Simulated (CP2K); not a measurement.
# C2H4PSi− (SMILES C#C[SiH-]P): AM1, part 2 of 2

CP2K 2026.2. The steps go on from the part before.

## 3. The distorted shape at the same level

Input file molecule.xyz:

```xyz
8

C      2.570000    -0.435671    -0.404409
C      1.415430    -0.130901    -0.576569
Si    -0.319030     0.205269    -1.211969
P     -1.404520    -1.495351    -0.226889
H      3.573180    -0.689031    -0.185479
H     -0.903790     1.888910     0.424600
H     -2.514360    -1.329041    -1.027469
H     -0.881950    -2.433641    -1.087719
```

Input file gas.inp:

```
&GLOBAL
 PROJECT_NAME gas
 RUN_TYPE ENERGY_FORCE
 PRINT_LEVEL MEDIUM
&END GLOBAL
&FORCE_EVAL
 METHOD Quickstep
 &DFT
  CHARGE -1
  # Quickstep
  &QS
   METHOD AM1
   EPS_DEFAULT 1.0E-10
   &SE
    &COULOMB
     CUTOFF [angstrom] 50
     RC_RANGE [angstrom] 0
    &END COULOMB
    &EXCHANGE
     CUTOFF [angstrom] 50
     RC_RANGE [angstrom] 0
    &END EXCHANGE
   &END SE
  &END QS
  # no periodic images
  &POISSON
   PERIODIC NONE
   POISSON_SOLVER ANALYTIC
  &END POISSON
  # self-consistent field
  &SCF
   SCF_GUESS ATOMIC
   EPS_SCF 1.0E-06
   MAX_SCF 150
   &DIAGONALIZATION
    ALGORITHM STANDARD
   &END DIAGONALIZATION
   &MIXING
    METHOD DIRECT_P_MIXING
    ALPHA 0.4
   &END MIXING
  &END SCF
  &PRINT
   &MOMENTS
    PERIODIC F
    REFERENCE COM
    MAX_MOMENT 1
   &END MOMENTS
   &MO ON
    ENERGIES T
    OCCUPATION_NUMBERS T
    NDIGITS 6
    &EACH
     QS_SCF 0
    &END EACH
    ADD_LAST NUMERIC
   &END MO
   &HIRSHFELD OFF
   &END HIRSHFELD
  &END PRINT
 &END DFT
 # structure
 &SUBSYS
  &CELL
   ABC 22.1 20.3 17.6
   PERIODIC NONE
  &END CELL
  &TOPOLOGY
   COORD_FILE_NAME molecule.xyz
   COORD_FILE_FORMAT XYZ
   &CENTER_COORDINATES
   &END CENTER_COORDINATES
  &END TOPOLOGY
 &END SUBSYS
 # extra output
 &PRINT
  &FORCES ON
  &END FORCES
 &END PRINT
&END FORCE_EVAL
```

Started as:

```console
$ OMP_NUM_THREADS=1 cp2k.psmp gas.inp > gas.out
```

The program printed:

```text
CP2K| version string:                                       CP2K version 2026.2
 CP2K| Input file name                                                   gas.inp

 GLOBAL| Basis set file name                                           BASIS_SET
 GLOBAL| Potential file name                                           POTENTIAL
 GLOBAL| Coordinate file name                                       molecule.xyz
 GLOBAL| Method name                                                        CP2K
 GLOBAL| Project name                                                        gas
 GLOBAL| Run type                                                   ENERGY_FORCE
 GLOBAL| FFT library                                                       FFTW3
 GLOBAL| Diagonalization library                                       ScaLAPACK
 GLOBAL| Global print level                                               MEDIUM
 GLOBAL| Total number of message passing processes                             1
 GLOBAL| Number of threads for this process                                    1
 GLOBAL| CPU model name                                                  UNKNOWN

 CELL| Volume [angstrom^3]:                                          7895.888000
 CELL| Vector a [angstrom]:      22.100     0.000     0.000   |a| =    22.100000
 CELL| Vector b [angstrom]:       0.000    20.300     0.000   |b| =    20.300000
 CELL| Vector c [angstrom]:       0.000     0.000    17.600   |c| =    17.600000
 CELL| Angle (b,c), alpha [degree]:                                    90.000000
 CELL| Angle (a,c), beta  [degree]:                                    90.000000
 CELL| Angle (a,b), gamma [degree]:                                    90.000000
 CELL| Numerically orthorhombic:                                             YES
 CELL| Periodicity                                                          NONE

 GENERATE|  Preliminary Number of Bonds generated:                             0
 GENERATE|  Achieved consistency in connectivity generation.

                                   2008 - 2015

 SEMIEMPIRICAL|                             Coulomb Integral cutoff/taper values
 SEMIEMPIRICAL| Cutoff [a.u.]                                             94.486
 SEMIEMPIRICAL| Taper  [a.u.]                                             94.486
 SEMIEMPIRICAL| Range  [a.u.]                                              0.000

 SEMIEMPIRICAL|                            Exchange Integral cutoff/taper values
 SEMIEMPIRICAL| Cutoff [a.u.]                                             94.486
 SEMIEMPIRICAL| Taper  [a.u.]                                             94.486
 SEMIEMPIRICAL| Range  [a.u.]                                              0.000

 ATOMIC KIND INFORMATION

  1. Atomic kind: C                                     Number of atoms:       2

     Orbital Basis Set                                             Carbon_STO-6G

       Number of orbital shell sets:                                           2
       Number of orbital shells:                                               2
       Number of primitive Cartesian functions:                               12
       Number of Cartesian basis functions:                                    4
       Number of spherical basis functions:                                    4
       Norm type:                                                              2

     AE Potential information for                                         Carbon
       Gaussian exponent of the core charge distribution:               3.373250
       Electronic configuration (s p d ...):                       2   2   0   0

  2. Atomic kind: Si                                    Number of atoms:       1

     Orbital Basis Set                                            Silicon_STO-6G

       Number of orbital shell sets:                                           2
       Number of orbital shells:                                               2
       Number of primitive Cartesian functions:                               12
       Number of Cartesian basis functions:                                    4
       Number of spherical basis functions:                                    4
       Norm type:                                                              2

     AE Potential information for                                        Silicon
       Gaussian exponent of the core charge distribution:               1.623245
       Electronic configuration (s p d ...):                       2   2   0   0

  3. Atomic kind: P                                     Number of atoms:       1

     Orbital Basis Set                                         Phosphorus_STO-6G

       Number of orbital shell sets:                                           2
       Number of orbital shells:                                               2
       Number of primitive Cartesian functions:                               12
       Number of Cartesian basis functions:                                    4
       Number of spherical basis functions:                                    4
       Norm type:                                                              2

     AE Potential information for                                     Phosphorus
       Gaussian exponent of the core charge distribution:               1.779993
       Electronic configuration (s p d ...):                       2   3   0   0

  4. Atomic kind: H                                     Number of atoms:       4

     Orbital Basis Set                                           Hydrogen_STO-6G

       Number of orbital shell sets:                                           1
       Number of orbital shells:                                               1
       Number of primitive Cartesian functions:                                6
       Number of Cartesian basis functions:                                    1
       Number of spherical basis functions:                                    1
       Norm type:                                                              2

     AE Potential information for                                       Hydrogen
       Gaussian exponent of the core charge distribution:              12.500000
       Electronic configuration (s p d ...):                       1   0   0   0

 MOLECULE KIND INFORMATION

 All atoms are their own molecule, skipping detailed information

 TOTAL NUMBERS AND MAXIMUM NUMBERS

  Total number of            - Atomic kinds:                                   4
                             - Atoms:                                          8
                             - Shell sets:                                    12
                             - Shells:                                        12
                             - Primitive Cartesian functions:                 72
                             - Cartesian basis functions:                     20
                             - Spherical basis functions:                     20

  Maximum angular momentum of the orbital basis functions:                     1

 MODULE QUICKSTEP: ATOMIC COORDINATES IN ANGSTROM

   Atom Kind Element         X             Y             Z       Z(eff)     Mass
      1    1 C     6     13.090590      9.986695      8.789276   4.0000  12.0107
      2    1 C     6     11.936020     10.291465      8.617116   4.0000  12.0107
      3    2 Si   14     10.201560     10.627635      7.981715   4.0000  28.0855
      4    3 P    15      9.116070      8.927015      8.966796   5.0000  30.9738
      5    4 H     1     14.093770      9.733335      9.008206   1.0000   1.0079
      6    4 H     1      9.616800     12.311276      9.618285   1.0000   1.0079
      7    4 H     1      8.006230      9.093325      8.166216   1.0000   1.0079
      8    4 H     1      9.638640      7.988725      8.105965   1.0000   1.0079

 SCF PARAMETERS         Density guess:                                    ATOMIC
                        --------------------------------------------------------
                        max_scf:                                             150
                        max_scf_history:                                       0
                        max_diis:                                              4
                        --------------------------------------------------------
                        eps_scf:                                        1.00E-06
                        eps_scf_history:                                0.00E+00
                        eps_diis:                                       1.00E-01
                        eps_eigval:                                     1.00E-05
                        --------------------------------------------------------
                        level_shift [a.u.]:                             0.000000
                        --------------------------------------------------------
                        Mixing method:                           DIRECT_P_MIXING
                        --------------------------------------------------------
                        No outer SCF

 PW_GRID| Information for grid number                                          1
 PW_GRID| Cutoff [a.u.]                                                      1.0
 PW_GRID| spherical cutoff:                                                   NO
 PW_GRID|   Bounds   1            -10       9                Points:          20
 PW_GRID|   Bounds   2             -9       8                Points:          18
 PW_GRID|   Bounds   3             -7       7                Points:          15
 PW_GRID| Volume element (a.u.^3)   9.867         Volume (a.u.^3)     53284.0941
 PW_GRID| Grid span                                                    FULLSPACE

 POISSON| Solver                                                        ANALYTIC
 POISSON| Periodicity                                                       NONE

 Extrapolation method: initial_guess

 Number of electrons:                                                         22
 Number of occupied orbitals:                                                 11
 Number of molecular orbitals:                                                11

 Number of orbital functions:                                                 20
 Number of independent orbital functions:                                     20

 SCF WAVEFUNCTION OPTIMIZATION

  Step     Update method      Time    Convergence         Total energy    Change
  ------------------------------------------------------------------------------
     1 P_Mix/Diag. 0.40E+00    0.0     0.91518151       -14.4916685094 -1.45E+01
     2 P_Mix/Diag. 0.40E+00    0.0     0.55799076       -15.9343010207 -1.44E+00
     3 P_Mix/Diag. 0.40E+00    0.0     0.33716993       -17.0361696636 -1.10E+00
     4 P_Mix/Diag. 0.40E+00    0.0     0.20364833       -17.7854964980 -7.49E-01
     5 P_Mix/Diag. 0.40E+00    0.0     0.12311557       -18.2680746168 -4.83E-01
     6 P_Mix/Diag. 0.40E+00    0.0     0.07456199       -18.5701133588 -3.02E-01
     7 DIIS/Diag.  0.38E-02    0.0     0.13219015       -18.7561872972 -1.86E-01
     8 P_Mix/Diag. 0.40E+00    0.0     0.01008181       -19.0451066875 -2.89E-01
     9 DIIS/Diag.  0.83E-03    0.0     0.01379904       -19.0451263032 -1.96E-05
    10 DIIS/Diag.  0.17E-02    0.0     0.00761691       -19.0452076797 -8.14E-05
    11 DIIS/Diag.  0.21E-02    0.0     0.00249230       -19.0451737280  3.40E-05
    12 DIIS/Diag.  0.19E-02    0.0     0.00431325       -19.0451832607 -9.53E-06
    13 DIIS/Diag.  0.22E-02    0.0     0.03328781       -19.0451626699  2.06E-05
    14 DIIS/Diag.  0.17E-03    0.0     0.00117611       -19.0452511973 -8.85E-05
    15 DIIS/Diag.  0.89E-04    0.0     0.00102612       -19.0452515713 -3.74E-07
    16 DIIS/Diag.  0.15E-04    0.0     0.00017850       -19.0452517017 -1.30E-07
    17 DIIS/Diag.  0.45E-05    0.0     0.00001968       -19.0452517092 -7.46E-09
    18 DIIS/Diag.  0.19E-05    0.0     0.00001214       -19.0452517094 -2.67E-10
    19 DIIS/Diag.  0.13E-05    0.0     0.00002214       -19.0452517095 -9.92E-11
    20 DIIS/Diag.  0.26E-06    0.0     0.00000224       -19.0452517096 -5.62E-11
    21 DIIS/Diag.  0.89E-07    0.0     0.00000049       -19.0452517096 -1.32E-12

  *** SCF run converged in    21 steps ***

  Core-core repulsion energy [eV]:                            944.35915602071464
  Core Hamiltonian energy [eV]:                              -812.99389031568023
  Two-electron integral energy [eV]:                        -1299.22584123864112
  Electronic energy [eV]:                                   -1462.60681093500079

  Total energy [eV]:                                         -518.24765491428604

  Atomic reference energy [eV]:                               522.49154137680853
  Heat of formation [kcal/mol]:                                97.86635451607927

 MO| EIGENVALUES AND OCCUPATION NUMBERS
 MO|
 MO|  Index      Eigenvalue [a.u.]        Eigenvalue [eV]             Occupation
 MO|      1              -1.038535             -28.259973               2.000000
 MO|      2              -0.632606             -17.214098               2.000000
 MO|      3              -0.573829             -15.614683               2.000000
 MO|      4              -0.371365             -10.105367               2.000000
 MO|      5              -0.307391              -8.364544               2.000000
 MO|      6              -0.277766              -7.558397               2.000000
 MO|      7              -0.268743              -7.312867               2.000000
 MO|      8              -0.256016              -6.966558               2.000000
 MO|      9              -0.215766              -5.871287               2.000000
 MO|     10              -0.142172              -3.868696               2.000000
 MO|     11              -0.099468              -2.706656               2.000000
 MO| Sum:                                                              22.000000
 MO| E(Fermi):           -0.099468 a.u.         -2.706656 eV

 POPULATION ANALYSIS

  # Atom   Element   Kind        Atomic population                    Net charge
       1      C         1                 4.355406                     -0.355406
       2      C         1                 4.313535                     -0.313535
       3      Si        2                 3.702796                      0.297204
       4      P         3                 5.696100                     -0.696100
       5      H         4                 0.826365                      0.173635
       6      H         4                 1.295075                     -0.295075
       7      H         4                 0.903042                      0.096958
       8      H         4                 0.907682                      0.092318
 # Total charge                          22.000000                     -1.000000

 SE_DIPOLE| Dipole type                                             non-periodic
 SE_DIPOLE| Moment [a.u.]          -0.77161573       1.22553339       0.78978833
 SE_DIPOLE| Moment [Debye]         -1.96125137       3.11499487       2.00744151
 SE_DIPOLE| Derivative [a.u.]       0.00000000       0.00000000       0.00000000

 ENERGY| Total FORCE_EVAL ( QS ) energy [hartree]            -19.045251709586324

 FORCES| Atomic forces [hartree/bohr]
 FORCES|   Atom     x               y               z               |f|
 FORCES|      1 -4.40229867E-03  3.14758620E-03  5.45013665E-03   7.68059385E-03
 FORCES|      2 -2.36473836E-02  9.14473149E-03 -2.62555939E-02   3.64990558E-02
 FORCES|      3  3.20846916E-02  4.07548571E-02  5.90759518E-02   7.86152268E-02
 FORCES|      4 -1.95732910E-02 -1.63587276E-02 -8.17734104E-03   2.67878816E-02
 FORCES|      5 -3.68350094E-04  4.91909399E-05 -5.36302295E-04   6.52473518E-04
 FORCES|      6  1.39097478E-02 -3.82765815E-02 -4.03471769E-02   5.73277634E-02
 FORCES|      7  3.14330811E-04  9.40771465E-04  5.95645855E-03   6.03848104E-03
 FORCES|      8  1.68255320E-03  5.98171935E-04  4.83386713E-03   5.15316082E-03
 FORCES| Sum     7.14706072E-16  2.15105711E-16  1.52655666E-16
 FORCES| Total atomic force                                       7.61826088E-16

 MEMORY| Estimated peak process memory [MiB]                                 138

 -------------------------------------------------------------------------------
 ----                             MULTIGRID INFO                            ----
 -------------------------------------------------------------------------------
 total grid count     :          1806              cutoff [a.u.]            1.00

 -------------------------------------------------------------------------------
 -                                                                             -
 -                                T I M I N G                                  -
 -                                                                             -
 -------------------------------------------------------------------------------
 SUBROUTINE                       CALLS  ASD         SELF TIME        TOTAL TIME
                                MAXIMUM       AVERAGE  MAXIMUM  AVERAGE  MAXIMUM
 CP2K                                 1  1.0    0.003    0.003    0.045    0.045
 qs_forces                            1  2.0    0.000    0.000    0.033    0.033
 qs_energies                          1  3.0    0.000    0.000    0.031    0.031
 scf_env_do_scf                       1  4.0    0.000    0.000    0.030    0.030
 scf_env_do_scf_inner_loop           21  5.0    0.001    0.001    0.030    0.030
 qs_scf_new_mos                      21  6.0    0.000    0.000    0.019    0.019
 calculate_dm_sparse                 21  7.0    0.000    0.000    0.011    0.011
 cp_dbcsr_plus_fm_fm_t               21  8.0    0.000    0.000    0.011    0.011
 dbcsr_multiply_generic              21  9.0    0.001    0.001    0.009    0.009
 rebuild_ks_matrix                   22  6.9    0.000    0.000    0.008    0.008
 build_se_fock_matrix                22  7.9    0.000    0.000    0.008    0.008
 qs_ks_update_qs_env                 21  6.0    0.000    0.000    0.007    0.007
 build_fock_matrix_coulomb           22  8.9    0.002    0.002    0.006    0.006
 qs_init_subsys                       1  2.0    0.001    0.001    0.005    0.005
 make_m2s                            42 10.0    0.000    0.000    0.003    0.003
 -------------------------------------------------------------------------------

 -------------------------------------------------------------------------------
```

Run time: 0.4 s. Hardware: 1 thread of Arm Neoverse N1, shared host; peak memory 0.14 GiB.

## 4. Outcome

What follows sums up all 2 parts.

Level: AM1.

| quantity | value |
| --- | --- |
| first shape: total energy | -19.14150 Eh |
| first shape: HOMO energy | -2.38 eV |
| first shape: heat of formation at this unrelaxed shape | 37.5 kcal/mol |
| first shape: largest force on an atom | 2.936 eV/Å |
| distorted shape: total energy | -19.04525 Eh |
| distorted shape: HOMO energy | -2.71 eV |
| distorted shape: heat of formation at this unrelaxed shape | 97.9 kcal/mol |
| distorted shape: largest force on an atom | 4.043 eV/Å |
| energy change with the Si3–H6 bond stretched from 1.512 to 2.420 Å | 2.619 eV |

**Reading.** With the Si3–H6 bond stretched from 1.512 to 2.420 Å the energy rises by 2.62 eV (60 kcal/mol). The first shape isn't relaxed at this level, so the change isn't measured from a minimum. The largest force (first shape) is 2.94 eV/Å: the shape isn't a stationary point for this species at this level.
